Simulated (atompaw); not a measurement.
# A PAW (atompaw) potential for Ru, from input to tests

Aim: build the potential from the settings below, then test how well it stands in for the atom: scattering, ghost states and the plane-wave cutoff that it needs.

Method: atompaw 4.2.0.5, LDA (PW92), scalar-relativistic.

## (1) The atom and the settings

Typed settings, in words:

```json
{
  "element": "ruthenium (Ru, Z = 44)",
  "type": "PAW",
  "frozen core": "[Kr]",
  "valence charge": "8",
  "reference configuration": "4d7 5s1 5p0",
  "partial waves": "5s (bound): rc 3.00 bohr; 5s channel at 0.6 Ry: rc 2.90 bohr; 5p (bound, empty): rc 3.00 bohr; 5p channel at 0.6 Ry: rc 3.00 bohr; 4d (bound): rc 3.00 bohr; 4d channel at 1.8 Ry: rc 3.00 bohr",
  "local potential": "vpsmatchnc scheme with l = 3 at 1 Ry, radius 2.00 bohr",
  "core correction": "smooth core density matched at 1.60 bohr",
  "augmentation charge": "sinc compensation charge, radius 2.25 bohr; PAW radius 3.00 bohr; waves and projectors: custom polynom2 7 10 vanderbiltortho"
}
```

The outer shells as boxes (Hund's rule for the drawing; the calculation is spin-unpolarised):

```
[Kr] core
4d [↑↓][↑↓][↑ ][↑ ][↑ ]
5s [↑ ]
5p [  ][  ][  ]
```

An earlier all-electron run gives the scale for the radii.

All-electron outer shells of the reference configuration (LDA (PW92), scalar-relativistic, ld1.x):

| shell | level (eV) | outermost node (bohr) | outermost maximum (bohr) |
| --- | --- | --- | --- |
| 4s | -76.44 | 0.48 | 0.91 |
| 4p | -46.53 | 0.49 | 0.98 |
| 4d | -5.40 | 0.48 | 1.21 |
| 5s | -4.51 | 1.24 | 2.73 |
| 5p | -1.03 | 1.41 | 3.82 |

## (2) The generation run

Input file Ru.input:

```
Ru 44
LDA-PW scalarrelativistic loggrid 1500 logderivrange -2 5 176
5 5 4 0 0 0
5 0 1
5 1 0
4 2 7
0 0 0
c
c
c
c
v
c
c
c
v
c
v
2
3.00 2.25 2.00 1.60
y
0.6
n
y
0.6
n
y
1.8
n
custom polynom2 7 10 vanderbiltortho sinc
3 1 vpsmatchnc
3.00
2.90
3.00
3.00
3.00
3.00
PWSCFOUT
UPFDX 0.0125d0 UPFXMIN -7.d0 UPFZMESH 44.d0
END
```

Command:

```bash
$ atompaw < Ru.input > Ru.log
```

Output in the file Ru (summary file):

```text
 Completed calculations for Ru (AE)

 Exchange-correlation type: LDA, Perdew-Wang correlation

 Radial integration grid is logarithmic 
 r0 =   1.9588811E-04 h =   8.6190767E-03   n =      1500 rmax =   8.0000000E+01

 Scalar relativistic calculation

 AEatom converged in  31 iterations
   nz     =  44.00
   delta  =       2.107992369030E-15

 All Electron Orbital energies:         
  n  l      occupancy      energy
  1  0      2.0000000E+00 -1.6102486E+03
  2  0      2.0000000E+00 -2.3157942E+02
  3  0      2.0000000E+00 -4.0741504E+01
  4  0      2.0000000E+00 -5.6183155E+00
  5  0      1.0000000E+00 -3.3153413E-01
  2  1      6.0000000E+00 -2.0755359E+02
  3  1      6.0000000E+00 -3.2846411E+01
  4  1      6.0000000E+00 -3.4198330E+00
  5  1      0.0000000E+00 -7.5856680E-02
  3  2      1.0000000E+01 -2.0100729E+01
  4  2      7.0000000E+00 -3.9694022E-01

 Total energy
   Total                    :    -9052.55693290704767

 ---
 Completed calculations for Ru (SC)

 Exchange-correlation type: LDA, Perdew-Wang correlation

 Radial integration grid is logarithmic 
 r0 =   1.9588811E-04 h =   8.6190767E-03   n =      1500 rmax =   8.0000000E+01

 Scalar relativistic calculation

 SCatom converged in   4 iterations
   nz     =  44.00
   delta  =       1.137175060554E-15

 Valence Electron Orbital energies:         
  n  l      occupancy      energy
   5  0      1.0000000E+00 -3.3153413E-01
   5  1      0.0000000E+00 -7.5856679E-02
   4  2      7.0000000E+00 -3.9694022E-01

 Total energy
   Total                    :    -9052.55693288368821
   Valence                  :     -280.08744440127236

 PAW parameters: 
       lmax =            2
         rc =    3.0244073570645660     
        irc =         1120
   rc_shape =    2.2561154199941011     
    rc_vloc =    2.0169494596853772     
    rc_core =    1.6119841478095356     
   Vloc: VPS match (norm-conservation) with l= 3;e=   1.0000E+00
   Projector type: improved polynomial pseudization + Vanderbilt ortho.
   Sinc^2 compensation charge shape zeroed at   2.2561E+00

 Number of basis functions     6
 No.   n  nodes  l      Energy         Cp coeff         Occ
  1    5    4    0   -0.3315341E+00  0.9594421E+02  0.1000000E+01
  2  999    5    0    0.6000000E+00  0.2382766E+01  0.0000000E+00
  3    5    3    1   -0.7585668E-01  0.4532697E+03  0.0000000E+00
  4  999    4    1    0.6000000E+00  0.3474173E+02  0.0000000E+00
  5    4    1    2   -0.3969402E+00  0.2001714E+02  0.7000000E+01
  6  999    2    2    0.1800000E+01 -0.4419880E+01  0.0000000E+00

 Eigenvalues of overlap operator (in the basis of projectors):
    1        1.07830841E-01
    2        9.20752699E-01
    3        1.21988444E+00
    4        1.08612665E+02
    5        3.01223228E+03
    6        4.25991516E+05

 Orbital leakage outside PAW augmentation regions
   orb  is_core?  %out_of_sphere
   1 0    T           0.00
   2 0    T           0.00
   3 0    T          -0.00
   4 0    T           0.01
   5 0    F          54.14
   2 1    T           0.00
   3 1    T           0.00
   4 1    T           0.10
   5 1    F          84.04
   3 2    T           0.00
   4 2    F           7.63

 Summary of PAW energies
   Total valence energy     :   -280.08750563164318
   Smooth energy            :     -3.75080387574606
   One center               :   -276.33670175589714
   Smooth kinetic           :      2.78226284871360
   Vloc energy              :     -0.70628201899387
   Smooth exch-corr         :     -8.39491030202437
   One-center xc            :   -249.29513000915628
```

Wall time 2.7 s (1 thread of AMD EPYC 9R45, shared host).

Partial waves on a coarse radial grid (AE all-electron, PS pseudo):

| r (bohr) | 5p AE | 5p PS | 5s AE | 5s PS |
| --- | --- | --- | --- | --- |
| 0.115 | -0.0434 | 0.0008 | -0.1032 | 0.0264 |
| 0.231 | 0.0854 | 0.0032 | 0.1235 | 0.0532 |
| 0.346 | 0.0921 | 0.0072 | 0.1531 | 0.0800 |
| 0.462 | 0.0124 | 0.0128 | 0.0077 | 0.1075 |
| 0.577 | -0.0775 | 0.0200 | -0.1506 | 0.1353 |
| 0.692 | -0.1416 | 0.0290 | -0.2481 | 0.1638 |
| 0.808 | -0.1713 | 0.0397 | -0.2726 | 0.1932 |
| 0.923 | -0.1702 | 0.0521 | -0.2380 | 0.2232 |
| 1.038 | -0.1466 | 0.0663 | -0.1650 | 0.2539 |
| 1.154 | -0.1079 | 0.0825 | -0.0709 | 0.2856 |
| 1.269 | -0.0612 | 0.1003 | 0.0293 | 0.3176 |
| 1.385 | -0.0104 | 0.1202 | 0.1285 | 0.3503 |
| 1.500 | 0.0406 | 0.1415 | 0.2199 | 0.3828 |
| 1.615 | 0.0901 | 0.1645 | 0.3015 | 0.4151 |
| 1.731 | 0.1375 | 0.1892 | 0.3729 | 0.4469 |
| 1.846 | 0.1811 | 0.2147 | 0.4326 | 0.4773 |
| 1.962 | 0.2214 | 0.2414 | 0.4821 | 0.5060 |
| 2.077 | 0.2577 | 0.2681 | 0.5215 | 0.5321 |
| 2.192 | 0.2904 | 0.2946 | 0.5521 | 0.5549 |
| 2.308 | 0.3198 | 0.3207 | 0.5750 | 0.5742 |
| 2.423 | 0.3457 | 0.3451 | 0.5908 | 0.5890 |
| 2.538 | 0.3684 | 0.3676 | 0.6006 | 0.5991 |
| 2.654 | 0.3884 | 0.3879 | 0.6053 | 0.6045 |
| 2.769 | 0.4055 | 0.4053 | 0.6056 | 0.6053 |
| 2.885 | 0.4203 | 0.4202 | 0.6020 | 0.6019 |
| 3.000 | 0.4326 | 0.4326 | 0.5953 | 0.5953 |

## (3) Scattering by logarithmic derivatives

Taken from the files of the generation run. The phase is arctan(r·u′/u) with u = r·R, unwrapped, with energies in Ry. A pole is an energy at which the radial function vanishes at the test radius. The pseudo phase is shifted by a multiple of π to meet the all-electron one at the reference energy. Levels narrower than the energy grid can be missing from the poles. The last column is the largest difference on the grid between −1 and +1 Ry.

```tsv
channel	radius (bohr)	reference (Ry)	poles AE	poles PS	window around the reference with phases within 0.05 rad (Ry)	largest difference near zero (rad)
s	3.02	-0.33	1.06	1.06, 2.78	below 2.3	0.000
p	3.02	-0.08	2.03	2.01	below 3.3	0.000
d	3.02	-0.40	-0.21, 3.89	-0.21, 3.49	below 3.5	0.013
```

Phases (rad) along the scan:

```csv
E (Ry),d AE,d PS,s AE,s PS
-2.00,1.335,1.341,1.276,1.275
-1.52,1.294,1.301,1.199,1.199
-1.04,1.208,1.215,1.027,1.027
-0.56,0.523,0.537,0.394,0.394
-0.08,-1.679,-1.675,-0.997,-0.997
0.40,-1.864,-1.859,-1.398,-1.398
0.88,-2.068,-2.063,-1.537,-1.537
1.36,-2.629,-2.626,-1.616,-1.617
1.84,-3.886,-3.886,-1.680,-1.685
2.32,-4.386,-4.388,-1.749,-1.793
2.80,-4.556,-4.564,-1.848,-4.744
3.28,-4.642,-4.668,-2.051,-4.950
3.76,-4.699,-4.787,-2.720,-5.141
4.24,-4.745,-5.774,-3.970,-5.647
4.72,-4.788,-7.655,-4.375,-6.857
```

## (4) Plane-wave convergence, by spherical Bessel functions

This step uses the generator's waves and projectors in a separate script. Basis: spherical Bessel functions vanishing at 20 bohr, q² up to the cutoff; potential fixed at the reference.

All-electron valence levels (Ry): 5s -0.3315, 5p -0.0759, 4d -0.3969. The lowest levels of each channel (Ry) by cutoff; the last column sums, over occupied levels, occupation times the distance from the level at 400 Ry. A positive value at high cutoff is not a bound level.

| cutoff (Ry) | s #1 | s #2 | p #1 | p #2 | d #1 | f #1 | Σ f·Δε (mRy) |
| --- | --- | --- | --- | --- | --- | --- | --- |
| 8 | -2.5555 | -0.3304 | -0.0758 | 0.0528 | -0.3807 | 0.1103 | 114.7 |
| 10 | -5.4533 | -0.3313 | -0.0758 | 0.0528 | -0.3902 | 0.1103 | 47.7 |
| 15 | -10.6353 | -0.3315 | -0.0758 | -0.0147 | -0.3949 | 0.1103 | 14.4 |
| 18 | -13.1654 | -0.3315 | -1.0292 | -0.0758 | -0.3954 | 0.1103 | 11.0 |
| 21 | -14.2643 | -0.3315 | -1.8377 | -0.0758 | -0.3961 | 0.1103 | 5.7 |
| 30 | -16.0113 | -0.3315 | -3.4760 | -0.0758 | -0.3965 | 0.1103 | 3.2 |
| 35 | -16.7233 | -0.3315 | -4.0960 | -0.0758 | -0.3967 | 0.1103 | 1.3 |
| 40 | -17.1993 | -0.3315 | -4.4298 | -0.0758 | -0.3968 | 0.1103 | 1.1 |
| 45 | -17.3901 | -0.3315 | -4.7803 | -0.0758 | -0.3968 | 0.1103 | 0.8 |
| 50 | -17.5491 | -0.3315 | -4.9263 | -0.0758 | -0.3969 | 0.1103 | 0.4 |
| 55 | -17.6095 | -0.3315 | -5.0249 | -0.0758 | -0.3969 | 0.1103 | 0.4 |
| 400 | -17.7380 | -0.3315 | -5.2382 | -0.0758 | -0.3969 | 0.1103 | 0.0 |

The sum stays within 10 mRy from 21 Ry and within 1 mRy from 45 Ry. The sum leaves out empty levels, which can need more. Ghost test: ghost states, bound below the all-electron valence or empty levels of the same l: s at -241.3 eV, p at -71.3 eV.

## (5) Summary of results

| quantity | value |
| --- | --- |
| cutoffs for 10 and 1 mRy, occupied levels | 21 Ry and 45 Ry |
| bound ghosts | s at -241.34 eV, p at -71.27 eV |
| largest phase difference near zero energy, channels read | 0.013 rad |
| lowest eigenvalue of the overlap (Bessel basis) | 0.582 (s) |
| share of valence orbitals outside the PAW sphere | 5s 54 %, 5p 84 %, 4d 8 % |
| UPF file | written |

A bound ghost (s, p) makes it unfit for use: electrons can fall into a state that the atom doesn't have. The potential is soft on the atom: the looser tolerance needs 21 Ry. The slowest occupied level is 4d: taken alone it needs 21 Ry to come within 1 mRy, against 10 Ry for 5s. Near zero energy the phases of the channels with partial waves agree within 0.013 rad.
